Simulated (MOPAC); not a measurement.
# CH4AlF2N (SMILES N[CH2][Al]([F])[F]): a chain of runs, part 2 of 4

MOPAC 23.2.5. The steps go on from the part before.

### Step 4. The charge distribution at AM1 (COSMO dmso) (run 3)

The input, input.mop:

```
AM1 DISP 1SCF VECTORS ESP EPS=46.8 AUX(PRECISION=6) T=10M THREADS=1
CH4AlF2N properties
N[CH2][Al]([F])[F]
N     -1.180230 1    -0.203250 1     0.809764 1
C      0.238907 1    -0.054184 1     0.635460 1
Al     0.847995 1     0.237442 1    -1.019291 1
F     -0.066659 1     0.378566 1    -2.310991 1
F      2.370998 1     0.400427 1    -1.440375 1
H     -1.666628 1     0.617333 1     0.498743 1
H     -1.524301 1    -0.987642 1     0.287121 1
H      0.575720 1     0.794712 1     1.303464 1
H      0.732304 1    -0.983702 1     1.050221 1
```

Launch:

```sh
$ mopac input.mop
```

input.out:

```text
MOPAC v23.2.5
AM1 CALCULATION RESULTS

 *  AM1        - The AM1 Hamiltonian to be used
 *  ESP        - ELECTROSTATIC POTENTIAL CALCULATION
 *  EPS=46.8   - USE COSMO IMPLICIT SOLVATION MODEL
 *  1SCF       - DO 1 SCF AND THEN STOP
 *  THREADS=1  - MULTI-THREADING NOT USED
 *  AUX        - OUTPUT AUXILIARY INFORMATION
 *  VECTORS    - FINAL EIGENVECTORS TO BE PRINTED
 *  DISP       - PRINT DISPERSION AND HYDROGEN BOND ENERGIES
AM1 DISP 1SCF VECTORS ESP EPS=46.8 AUX(PRECISION=6) T=10M THREADS=1
 CH4AlF2N properties
 N[CH2][Al]([F])[F]
   ATOM   CHEMICAL          X               Y               Z
  NUMBER   SYMBOL      (ANGSTROMS)     (ANGSTROMS)     (ANGSTROMS)

     1       N         -1.18023000  *  -0.20325000  *   0.80976400  *
     2       C          0.23890700  *  -0.05418400  *   0.63546000  *
     3      Al          0.84799500  *   0.23744200  *  -1.01929100  *
     4       F         -0.06665900  *   0.37856600  *  -2.31099100  *
     5       F          2.37099800  *   0.40042700  *  -1.44037500  *
     6       H         -1.66662800  *   0.61733300  *   0.49874300  *
     7       H         -1.52430100  *  -0.98764200  *   0.28712100  *
     8       H          0.57572000  *   0.79471200  *   1.30346400  *
     9       H          0.73230400  *  -0.98370200  *   1.05022100  *

          CARTESIAN COORDINATES

    NO.       ATOM           X           Y           Z

     1         N         -1.1802     -0.2033      0.8098
     2         C          0.2389     -0.0542      0.6355
     3        Al          0.8480      0.2374     -1.0193
     4         F         -0.0667      0.3786     -2.3110
     5         F          2.3710      0.4004     -1.4404
     6         H         -1.6666      0.6173      0.4987
     7         H         -1.5243     -0.9876      0.2871
     8         H          0.5757      0.7947      1.3035
     9         H          0.7323     -0.9837      1.0502

           Empirical Formula: C H4 N Al F2  =     9 atoms

      MOLECULAR POINT GROUP   :   Cs

      RHF CALCULATION, NO. OF DOUBLY OCCUPIED LEVELS = 15

 -------------------------------------------------------------------------------
 AM1 DISP 1SCF VECTORS ESP EPS=46.8 AUX(PRECISION=6) T=10M THREADS=1
 CH4AlF2N properties
 N[CH2][Al]([F])[F]

     1SCF WAS SPECIFIED, SO BFGS WAS NOT USED
     SCF FIELD WAS ACHIEVED

                              AM1 CALCULATION

          FINAL HEAT OF FORMATION =       -208.24929 KCAL/MOL =    -871.31503 KJ/MOL

          TOTAL ENERGY            =     -32637.02007 KCAL/MOL = ELECTRONIC ENERGY + CORE-CORE REPULSION + SOLVATION ENERGY
          ENERGY OF ATOMS         =      32428.77077 KCAL/MOL
                              SUM =       -208.24929 KCAL/MOL
          DISPERSION ENERGY       =          0.00000 KCAL/MOL
                              SUM =       -208.24929 KCAL/MOL = FINAL HEAT OF FORMATION

          VAN DER WAALS AREA      =        115.36 SQUARE ANGSTROMS

          TOTAL ENERGY            =      -1415.27514 EV
          ELECTRONIC ENERGY       =      -1269.69580 EV
          CORE-CORE REPULSION     =       -145.57934 EV

          DIELECTRIC ENERGY       =         -0.40950 EV
          COSMO AREA              =        115.36 SQUARE ANGSTROMS
          COSMO VOLUME            =        103.58 CUBIC ANGSTROMS

          IONIZATION POTENTIAL    =          9.321915 EV
          HOMO LUMO ENERGIES (EV) =         -9.322  0.565
          NO. OF FILLED LEVELS    =         15
          MOLECULAR WEIGHT        =         95.0276         POINT GROUP:  Cs

          MOLECULAR DIMENSIONS (Angstroms)

            Atom       Atom       Distance
            H     6    F     5     4.48438
            F     4    H     9     3.65313
            H     8    H     7     2.40769

          SCF CALCULATIONS        =          2

          WALL-CLOCK TIME         =      0.012 SECONDS
          COMPUTATION TIME        =      0.010 SECONDS

   ATOM   CHEMICAL          X               Y               Z
  NUMBER   SYMBOL      (ANGSTROMS)     (ANGSTROMS)     (ANGSTROMS)

     1       N         -1.18023000  *  -0.20325000  *   0.80976400  *
     2       C          0.23890700  *  -0.05418400  *   0.63546000  *
     3      Al          0.84799500  *   0.23744200  *  -1.01929100  *
     4       F         -0.06665900  *   0.37856600  *  -2.31099100  *
     5       F          2.37099800  *   0.40042700  *  -1.44037500  *
     6       H         -1.66662800  *   0.61733300  *   0.49874300  *
     7       H         -1.52430100  *  -0.98764200  *   0.28712100  *
     8       H          0.57572000  *   0.79471200  *   1.30346400  *
     9       H          0.73230400  *  -0.98370200  *   1.05022100  *

                             CARTESIAN COORDINATES

   1    N       -1.180230000    -0.203250000     0.809764000
   2    C        0.238907000    -0.054184000     0.635460000
   3   Al        0.847995000     0.237442000    -1.019291000
   4    F       -0.066659000     0.378566000    -2.310991000
   5    F        2.370998000     0.400427000    -1.440375000
   6    H       -1.666628000     0.617333000     0.498743000
   7    H       -1.524301000    -0.987642000     0.287121000
   8    H        0.575720000     0.794712000     1.303464000
   9    H        0.732304000    -0.983702000     1.050221000

           Empirical Formula: C H4 N Al F2  =     9 atoms

      MOLECULAR POINT GROUP   :   Cs

                EIGENVECTORS

   Root No.       7         8         9        10        11        12        13        14

                 6 a'      7 a'      2 a"      8 a'      9 a'      3 a"     10 a'      4 a"

               -15.421   -14.970   -14.891   -14.255   -13.489   -13.456   -12.911   -12.352

  S   N    1    0.0692   -0.0772   -0.0052    0.0137   -0.0107   -0.0000    0.1822   -0.0035
  Px  N    1    0.4593    0.1049    0.0220    0.3609   -0.0220    0.0001   -0.0817    0.0278
  Py  N    1    0.0194    0.0414   -0.1811    0.0359    0.0010    0.0002   -0.0803   -0.3083
  Pz  N    1    0.1607   -0.1505   -0.0347   -0.0413   -0.0228   -0.0001    0.5037   -0.0514
  S   C    2   -0.0165    0.0033   -0.0001   -0.0558    0.0081   -0.0000   -0.1166    0.0028
  Px  C    2   -0.4159   -0.1322   -0.0108   -0.3774    0.0205    0.0004    0.1017   -0.0537
  Py  C    2   -0.0546    0.0151    0.0353   -0.0067    0.0041   -0.0066   -0.0439    0.6015
  Pz  C    2    0.1430   -0.2262   -0.0105   -0.1920   -0.0133   -0.0010    0.4764    0.0719
  S  Al    3   -0.0081    0.0713    0.0052    0.0955    0.0000    0.0000   -0.0843    0.0039
  Px Al    3    0.0037   -0.3007   -0.0511    0.0692   -0.0581    0.0005    0.0426   -0.0049
  Py Al    3    0.0403   -0.0614    0.3474   -0.0123   -0.0012   -0.0004    0.0236    0.0421
  Pz Al    3   -0.2742    0.0464    0.0549    0.1306   -0.0168    0.0002   -0.1295    0.0112
  S   F    4   -0.0951   -0.0799   -0.0086    0.0379   -0.0274    0.0003   -0.0177    0.0003
  Px  F    4    0.4260   -0.2467   -0.0580   -0.2153    0.7183   -0.0513   -0.1359    0.0098
  Py  F    4    0.0046   -0.1754    0.6115    0.0029    0.0545    0.6991   -0.0883   -0.1292
  Pz  F    4    0.1277    0.6458    0.1607   -0.0441   -0.0155    0.1082    0.4721   -0.0331
  S   F    5   -0.0303    0.1165    0.0110   -0.0415    0.0298   -0.0003   -0.0128    0.0004
  Px  F    5   -0.2235    0.4438    0.0011   -0.1647    0.5592    0.0398   -0.0172    0.0086
  Py  F    5    0.0422   -0.0023    0.6317   -0.1046   -0.0326   -0.6949   -0.0605   -0.1440
  Pz  F    5   -0.3862   -0.1867    0.0711    0.6715    0.3996   -0.1113    0.3359   -0.0277
  S   H    6   -0.1818   -0.0077   -0.1200   -0.1190    0.0095    0.0016   -0.0705   -0.2467
  S   H    7   -0.1809   -0.0236    0.1189   -0.1167    0.0099   -0.0016   -0.0606    0.2500
  S   H    8   -0.0694   -0.1202    0.0198   -0.2061    0.0059   -0.0048    0.1608    0.4239
  S   H    9   -0.0722   -0.1130   -0.0353   -0.2055    0.0054    0.0047    0.1414   -0.4327

   Root No.      15        16        17        18        19        20        21        22

                11 a'      5 a"     12 a'     13 a'     14 a'     20 ????   21 ????   15 a'

                -9.322     0.565     1.326     3.549     3.931     4.112     4.130     4.863

  S   N    1    0.2298    0.0015   -0.0297    0.2528   -0.1728    0.0979   -0.3028   -0.0777
  Px  N    1   -0.1141    0.0034    0.0697    0.1851   -0.0124    0.0149   -0.0733   -0.1253
  Py  N    1   -0.0993   -0.0146    0.0174    0.0468   -0.0167    0.1367   -0.0013   -0.0200
  Pz  N    1    0.6768   -0.0038   -0.0888   -0.2311    0.0981   -0.0665    0.2555    0.0773
  S   C    2    0.0270    0.0008   -0.2815   -0.0966    0.0681   -0.0812    0.2506   -0.3563
  Px  C    2    0.1177    0.0026   -0.0863    0.3041   -0.0617    0.0341   -0.2804   -0.4516
  Py  C    2    0.0643   -0.0197   -0.0751    0.0144   -0.0577    0.6196    0.1735   -0.0004
  Pz  C    2   -0.3964   -0.0059    0.4727    0.0227    0.3225    0.0932    0.0212   -0.2796
  S  Al    3    0.2667   -0.0035    0.7284   -0.0525   -0.2473   -0.0312    0.0878   -0.0460
  Px Al    3   -0.0725   -0.0580   -0.0523    0.6452   -0.2141   -0.1556    0.5379    0.1124
  Py Al    3   -0.0409    0.9043   -0.0266   -0.0111   -0.1139   -0.1177    0.0229   -0.0431
  Pz Al    3    0.2341    0.1386    0.1799    0.3423    0.6573    0.0357   -0.1251    0.3388
  S   F    4   -0.0005    0.0003   -0.0829    0.1756    0.1451   -0.0075    0.0374    0.0913
  Px  F    4    0.0230    0.0164   -0.0918    0.0676    0.1956    0.0189   -0.0541    0.0754
  Py  F    4    0.0245   -0.2503    0.0211   -0.0284   -0.0031    0.0252   -0.0092   -0.0066
  Pz  F    4   -0.1493   -0.0379   -0.1817    0.2106    0.0995   -0.0172    0.0788    0.0717
  S   F    5   -0.0059    0.0004   -0.0880   -0.1272    0.1384    0.0478   -0.1521    0.0028
  Px  F    5    0.0936    0.0151    0.1922    0.1119   -0.2076   -0.0566    0.1719   -0.0236
  Py  F    5    0.0291   -0.2506    0.0249    0.0276   -0.0059    0.0150    0.0254    0.0072
  Pz  F    5   -0.1491   -0.0382   -0.0884   -0.1325   -0.0502    0.0171   -0.0512   -0.0587
  S   H    6   -0.1513   -0.0042    0.0306   -0.1879    0.1758   -0.2570    0.2728    0.0147
  S   H    7   -0.1502    0.0033    0.0292   -0.1917    0.1706    0.0523    0.3692    0.0171
  S   H    8   -0.1710   -0.1243    0.0106   -0.0529   -0.2167   -0.4370   -0.2727    0.4521
  S   H    9   -0.1663    0.1211    0.0115   -0.0707   -0.2265    0.5092    0.0274    0.4508

              NET ATOMIC CHARGES AND DIPOLE CONTRIBUTIONS

  ATOM NO.   TYPE          CHARGE      No. of ELECS.   s-Pop       p-Pop
    1          N          -0.364839        5.3648     1.58858     3.77626
    2          C          -0.326663        4.3267     1.24675     3.07991
    3         Al           0.972886        2.0271     0.78837     1.23874
    4          F          -0.411183        7.4112     1.86262     5.54857
    5          F          -0.408064        7.4081     1.86248     5.54558
    6          H           0.156571        0.8434     0.84343
    7          H           0.158701        0.8413     0.84130
    8          H           0.111647        0.8884     0.88835
    9          H           0.110944        0.8891     0.88906
 DIPOLE           X         Y         Z       TOTAL
 POINT-CHG.    -0.576    -0.368     2.061     2.171
 HYBRID         0.225     0.228    -1.517     1.551
 SUM           -0.351    -0.140     0.543     0.662

          ATOMIC ORBITAL ELECTRON POPULATIONS

     Atom    s        px        py        pz
    1  N   1.58858   1.04480   1.10988   1.62158
    2  C   1.24675   0.91781   1.05375   1.10836
    3 Al   0.78837   0.40202   0.30292   0.53380
    4  F   1.86262   1.87904   1.87062   1.79890
    5  F   1.86248   1.74745   1.86970   1.92843
    6  H   0.84343
    7  H   0.84130
    8  H   0.88835
    9  H   0.88906

NAICAS DUMPED:  11.11 PERCENT COMPLETE
NAICAS DUMPED:  22.22 PERCENT COMPLETE
NAICAS DUMPED:  33.33 PERCENT COMPLETE
NAICAS DUMPED:  44.44 PERCENT COMPLETE
NAICAS DUMPED:  55.56 PERCENT COMPLETE
NAICAS DUMPED:  66.67 PERCENT COMPLETE
NAICAS DUMPED:  77.78 PERCENT COMPLETE
NAICAS DUMPED:  88.89 PERCENT COMPLETE
NAICAS DUMPED: 100.00 PERCENT COMPLETE

            ELECTROSTATIC POTENTIAL CHARGES

               ATOM NO.    TYPE    CHARGE
                    1          N    -0.5663
                    2          C    -0.6141
                    3         Al     1.3736
                    4          F    -0.4955
                    5          F    -0.5263
                    6          H     0.2506
                    7          H     0.2533
                    8          H     0.1622
                    9          H     0.1624

            THE NUMBER OF POINTS IS:       631
            THE RMS DEVIATION IS:       1.5208
            THE RRMS DEVIATION IS:      0.1105

     DIPOLE MOMENT EVALUATED FROM THE POINT CHARGES

             X        Y        Z       TOTAL
          -0.5755  -0.2403   1.1230   1.2845

         TIME TO CALCULATE ESP:    0.09 SECONDS

 *                    *
 * JOB ENDED NORMALLY *
 *                    *

 TOTAL JOB TIME:             0.11 SECONDS

 == MOPAC DONE ==
```

Wall time 0.14 s (1 thread of Intel Xeon Platinum 8375C at 2.90GHz (Ice Lake), shared host).

Atomic charges (e):

```csv
atom,program's own,ESP
N1,-0.365,-0.566
C2,-0.327,-0.614
Al3,+0.973,+1.374
F4,-0.411,-0.495
F5,-0.408,-0.526
H6,+0.157,+0.251
H7,+0.159,+0.253
H8,+0.112,+0.162
H9,+0.111,+0.162
```

(Continued in part 3 of 4.)
